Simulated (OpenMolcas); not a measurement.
**P, step by step**

Wanted: a series of 9 runs (ROHF/cc-pVTZ, CASSCF(5,4)/cc-pVTZ, CASPT2(5,4)/cc-pVTZ, CASPT2[IPEA 0](5,4)/cc-pVTZ, SC-NEVPT2(5,4)/cc-pVTZ, PC-NEVPT2(5,4)/cc-pVTZ, MC-PDFT[tPBE](5,4)/cc-pVTZ, MC-PDFT[ftPBE](5,4)/cc-pVTZ, and more) of P. 

The calculation is run with OpenMolcas 26.06.

**1. The energy at ROHF/cc-pVTZ (run 1)**

File step1.inp:

```
* P Hartree-Fock
&gateway
baslib
$CurrDir
basisset
P.cc-pVTZ....
P1 0.000000 0.000000 0.000000 angstrom
End of Basis
&seward
&scf
uhf
spin
4
prorbitals
1 2
&rasscf
fileorb
$Project.UnaOrb
spin
4
nactel
3 0 0
inactive
6
ras2
3
outorbitals
Canonical
orblisting
Nothing
```

The basis set cc-pVTZ is read from a file made from the Basis Set Exchange's data (not shown).

Run with:

```sh
$ export MOLCAS_MEM=1860
$ pymolcas step1.inp > step1.log
```

The log of the run:

```text
--- Start Module: gateway ---

                                              &GATEWAY

                       available to each process: 1.9 GB of memory, 1 thread

 Basis Set     1 Label: P.CC-PVTZ....
 Basis set is read from library:.
 basistype.tbl is not found

++    Symmetry information:
      ---------------------

                    Character Table for C1

                             E
                    a        1  x, y, xy, Rz, z, xz, Ry, yz, Rx, I
--

++    Basis set information:
      ----------------------

      Basis set label: P.CC-PVTZ.........

      Electronic valence basis set:
      ------------------
      Associated Effective Charge  15.000000 au
      Associated Actual Charge     15.000000 au
      Nuclear Model: Point charge

      Shell  nPrim  nBasis  Cartesian Spherical Contaminant
         s      15       5        X
         p       9       4        X
         d       2       2                 X
         f       1       1                 X
--

++    Molecular structure info:
      -------------------------

                    ************************************************
                    **** Cartesian Coordinates / bohr, angstrom ****
                    ************************************************

     Center  Label                x              y              z                     x              y              z
        1      P1               0.000000       0.000000       0.000000              0.000000       0.000000       0.000000
--

            Nuclear Potential Energy              0.00000000 au

--- Stop Module: gateway /rc=_RC_ALL_IS_WELL_ ---

--- Start Module: seward ---

                                              &SEWARD

                       available to each process: 1.9 GB of memory, 1 thread

               SEWARD will generate:
                  Multipole Moment integrals up to order  2
                  Kinetic Energy integrals
                  Nuclear Attraction integrals (point charge)
                  One-Electron Hamiltonian integrals
                  Velocity integrals
                  Orbital angular momentum around (  0.0000   0.0000   0.0000 )
                  Velocity quadrupole around (  0.0000   0.0000   0.0000 )
                  Two-Electron Repulsion integrals

                   Integrals are discarded if absolute value <: 1.00E-14
                   Integral cutoff threshold is set to       <: 1.00E-16

            Nuclear Potential Energy              0.00000000 au

      Basis set specifications :
      Symmetry species         a
      Basis functions           34

--- Stop Module: seward /rc=_RC_ALL_IS_WELL_ ---

--- Start Module: scf ---

                                                &SCF

                       available to each process: 1.9 GB of memory, 1 thread

++    Input section:
      --------------

      Header of the integral files:

      Cartesian coordinates in angstrom:
      -----------------------------------------------------
      No.  Label        X            Y            Z
      -----------------------------------------------------
       1   P1         0.00000000   0.00000000   0.00000000
      -----------------------------------------------------
      Nuclear repulsion energy =    0.00000000
--

++    Orbital specifications:
      -----------------------

      Symmetry species               1
                                     a
      Frozen orbitals                0
      Start temperature = 0.500
      End temperature   = 0.010
      Temperature Factor= 0.460
      Deleted orbitals               0
      Total number of orbitals      34
      Number of basis functions     34
--

      Molecular charge                           0.000

++    Optimization specifications:
      ----------------------------

      SCF Algorithm: Conventional USCF
      D(i)-D(i-1) density differences are used
      Number of density matrices in core                 5
      Maximum number of NDDO SCF iterations            400
      Maximum number of HF SCF iterations              400
      Threshold for SCF energy change             1.00E-09
      Threshold for density matrix                1.00E-04
      Threshold for Fock matrix                   1.50E-04
      Threshold for linear dependence             1.00E-09
      Threshold at which DIIS is turned on        1.50E-01
      Maximum depth in the DIIS procedure                5
      Maximum depth in the BFGS Hessian update          30
      Threshold at which QNR/C2DIIS is turned on  7.50E-02
      Threshold for Norm(delta) (QNR/C2DIIS)      1.00E-03
      All orbitals punched on: UHFORB
--

      Input vectors read from INPORB
      Orbital file label: *Guess orbitals

++ Convergence information
                               UHF SCF        iterations: Energy and convergence statistics

[... 17 lines left out ...]
       Convergence after   9 Iterations
[... 3 lines left out ...]
 *                                             SCF/KS-DFT Program, Final results                                             *
 *                                                       Final Results                                                       *
[... 98 lines left out ...]
      Title: Natural orbitals
[... 29 lines left out ...]
      Dipole Moment (debye):
[... 30 lines left out ...]
      Nuclear repulsion energy =    0.00000000
[... 15 lines left out ...]
++    Orbital specifications:
      -----------------------

      Symmetry species                           1
                                                 a
      Frozen orbitals                            0
      Inactive orbitals                          6
      Active orbitals                            3
      RAS1 orbitals                              0
      RAS2 orbitals                              3
      RAS3 orbitals                              0
      Secondary orbitals                        25
      Deleted orbitals                           0
      Number of basis functions                 34
--

++    CI expansion specifications:
      ----------------------------

      Number of CSFs                             1
      Number of determinants                     1
      Number of root(s) required                 1
      Root chosen for geometry opt.              1
      CI root used                               1

      highest root included in the CI            1
      max. size of the explicit Hamiltonian      1
--

++    Optimization specifications:
      ----------------------------

      RASSCF algorithm: Conventional
      Maximum number of macro iterations       200
      Maximum number of SX iterations          100
      Threshold for RASSCF energy            1.000E-08
      Threshold for max MO rotation          1.000E-01
      Threshold for max BLB element          1.000E-04
      Level shift parameter                  5.000E-01
      Make Quasi-Newton update
--

      The MO-coefficients are taken from the file:
      step1.UnaOrb
      Title:UHF natural orbitals

      Total molecular charge    0.00

      ************************************************************************************************************************
      *                                            Wave function control section                                             *
      ************************************************************************************************************************

                                         RASSCF iterations: Energy and convergence statistics
                                         ----------------------------------------------------

          iter iter root      energy       change     param      element    value   shift minimum  type update hh:mm:ss
 Nr of preliminary CI iterations:   1
        1   1    7    1  -340.71592709    0.00E+00  -3.20E-03    6  10 1  5.12E-03*  0.00   0.00    SX    NO    0:00:00
        2   1    7    1  -340.71598034   -5.33E-05*  9.33E-04    6  14 1  1.91E-03*  0.00   0.00    SX    NO    0:00:00
        3   1    7    1  -340.71598358   -3.24E-06*  1.93E-04    6  10 1  3.96E-04*  0.00   0.00    SX    NO    0:00:00
        4   1    5    1  -340.71598380   -2.25E-07* -6.28E-05    6  14 1  1.29E-04*  0.00   0.00    SX    NO    0:00:00
        5   1    5    1  -340.71598382   -1.59E-08* -2.06E-05    6  10 1  2.90E-05   0.00   1.31    QN   YES    0:00:00
        6   1    4    1  -340.71598382   -1.21E-09   1.18E-06    5  13 1 -2.79E-06   0.00   0.96    QN   YES    0:00:00
      Convergence after  6 iterations
        7   1    4    1  -340.71598382   -8.36E-12   1.18E-06    6  14 1 -2.80E-07   0.00   0.96    QN   YES    0:00:00

      ************************************************************************************************************************
                                                      Wave function printout:
                       occupation of active orbitals, and spin coupling of open shells (u,d: Spin up or down)
      ************************************************************************************************************************

      Note: transformation to natural orbitals
      has been made, which may change the order of the CSFs.

      printout of CI-coefficients larger than  0.05 for root  1
      energy=    -340.715984
      conf/sym  111     Coeff  Weight
             1  uuu   1.00000 1.00000

      Natural orbitals and occupation numbers for root  1
      sym 1:   1.000000   1.000000   1.000000

      ************************************************************************************************************************
      *                                                    Final results                                                     *
      ************************************************************************************************************************

++    Final optimization conditions:
      ------------------------------

      Average CI energy                            -340.71598382
      RASSCF energy for state  1                   -340.71598382
      Super-CI energy                                -0.00000000
      RASSCF energy change                           -0.00000000
      Max change in MO coefficients              -2.249E-06
      Max non-diagonal density matrix element     1.184E-06
      Maximum BLB matrix element                 -2.799E-07
      (orbital pair   6,  14 in symmetry   1)
      Norm of electronic gradient            7.049E-07
--

      Final state energy(ies):
      ------------------------

::    RASSCF root number  1 Total energy:   -340.71598382
      Von Neumann Entropy (Root   1) =  1.50000

      Mulliken population analysis for root number:  1
      -----------------------------------------------

++    Molecular charges:
      ------------------

      Mulliken charges per centre
      ---------------------------

                P1
      Total   15.0000

      N-E     -0.0000

      Total electronic charge=   15.000000

      Total            charge=   -0.000000
--

      Expectation values of various properties for root number:  1
      -----------------------------------------------------------

++    Molecular properties:
      ---------------------

      Charge (e):
                      =   -0.0000
      Dipole Moment (debye):
      Origin of the operator (angstrom)=    0.0000    0.0000    0.0000
                   X=  4.7332E-14               Y=  1.3406E-13               Z= -1.3271E-13           Total=  1.9448E-13
      Quadrupole Moment (debye*angstrom):
      Origin of the operator (angstrom)=    0.0000    0.0000    0.0000
                  XX= -1.3514E+01              XY= -5.7333E-13              XZ=  2.3680E-13              YY= -1.3514E+01
                  YZ= -1.1237E-12              ZZ= -1.3514E+01
      In traceless form (debye*angstrom)
                  XX= -7.7024E-11              XY= -8.6000E-13              XZ=  3.5519E-13              YY=  1.5412E-11
                  YZ= -1.6856E-12              ZZ=  6.1612E-11
--

      Mulliken spin population analysis for root number:  1
      ---------------------------------------------------

++    Molecular charges:
      ------------------

      Mulliken spin population per centre
      ---------------------------

                P1
      Total    3.0000

      Total electronic spin=    3.000000
--

      Canonical orbitals are written to the RASORB file
      Natural orbitals for root   1 are written to the RASORB.1 file
      Spin density orbitals for root   1 are written to the SPDORB.1 file

--- Stop Module: rasscf /rc=_RC_ALL_IS_WELL_ ---

.##################.
.# Happy landing! #.
.##################.

    Timing: Wall=2.81 User=2.26 System=0.53
```

Wall time 3.3 s (1 thread of Intel Xeon Platinum 8259CL at 2.50GHz (Skylake/Cascade Lake), shared host); peak memory 0.37 GiB.

**2. The P atom: the energy at CASSCF(5,4)/cc-pVTZ (run 2)**

File step2.inp:

```
>>> EXPORT MOLCAS_PRINT=2

&GATEWAY
  BasLib=$CurrDir
  BasisSet
  P.cc-pVTZ....
  P1 0.000000 0.000000 0.000000 angstrom
  End of Basis

&SEWARD

&RASSCF
  FileOrb=$CurrDir/step1.RasOrb
  Spin=4
  Nactel=5 0 0
  Inactive=5
  Ras2=4
  OrbListing=Nothing
```

The basis set cc-pVTZ is read from a file made from the Basis Set Exchange's data (not shown).

Run the same way, it converges to -340.71598 Eh (log not shown).

Runs 3 to 8 aren't shown in full; the table further down has their settings and results.

**3. The P atom: a single-point energy at MRCI(5,4)/cc-pVTZ (run 9)**

File step9.inp:

```
* P MRCI

&GATEWAY
  BasLib
  $CurrDir
  BasisSet
  P.cc-pVTZ....
  P1 0.000000 0.000000 0.000000 angstrom
  End of Basis

&SEWARD

&RASSCF
  FileOrb
  $CurrDir/step2.RasOrb
  Spin
  4
  Nactel
  5 0 0
  Inactive
  5
  Ras2
  4
  OrbListing
  Nothing

&MOTRA
  LumOrb
  Frozen
  5

&GUGA
  Electrons
  5
  Spin
  4
  Inactive
  0
  Active
  4
  CIAll
  1

&MRCI
  SDCI
```

The basis set cc-pVTZ is read from a file made from the Basis Set Exchange's data (not shown).

Run the same way, it converges to -340.81784 Eh (log not shown).

**4. All runs side by side**

| run | level | active rule | inactive | energy (Eh) | dipole moment (D) of the reference | wall time |
| --- | --- | --- | --- | --- | --- | --- |
| 1 | ROHF/cc-pVTZ | – | – | -340.715984 | 0.00 | 3.3 s |
| 2 | CASSCF(5,4)/cc-pVTZ | full valence | 5 | -340.715984 | 0.00 | 2.7 s |
| 3 | CASPT2(5,4)/cc-pVTZ | full valence | 5 | -340.799345 | 0.00 | 2.5 s |
| 4 | CASPT2[IPEA 0](5,4)/cc-pVTZ | full valence | 5 | -340.812351 | 0.00 | 3.3 s |
| 5 | SC-NEVPT2(5,4)/cc-pVTZ | full valence | 5 | -340.799073 | 0.00 | 2.8 s |
| 6 | PC-NEVPT2(5,4)/cc-pVTZ | full valence | 5 | -340.799093 | 0.00 | 2.5 s |
| 7 | MC-PDFT[tPBE](5,4)/cc-pVTZ | full valence | 5 | -341.099060 | 0.00 | 2.5 s |
| 8 | MC-PDFT[ftPBE](5,4)/cc-pVTZ | full valence | 5 | -341.171931 | 0.00 | 2.6 s |
| 9 | MRCI(5,4)/cc-pVTZ | full valence | 5 | -340.817844 | 0.00 | 2.5 s |

**5. Outcome**

| quantity | value |
| --- | --- |
| P atom, run 9: total energy | -340.81784 Eh |
| P atom, run 9: dipole moment (CASSCF density) | 0.00 D |

In words: Below the ROHF energy at the same shape and in the same basis (cc-pVTZ): CASSCF(5,4) +0.0 mEh; CASPT2(5,4) -83.4 mEh; CASPT2[IPEA 0](5,4) -96.4 mEh; SC-NEVPT2(5,4) -83.1 mEh; PC-NEVPT2(5,4) -83.1 mEh; MRCI(5,4) -101.9 mEh. Active-space methods hold only the correlation inside their space unless a perturbation or CI step follows. All runs together took 25 s, the longest 3.3 s.
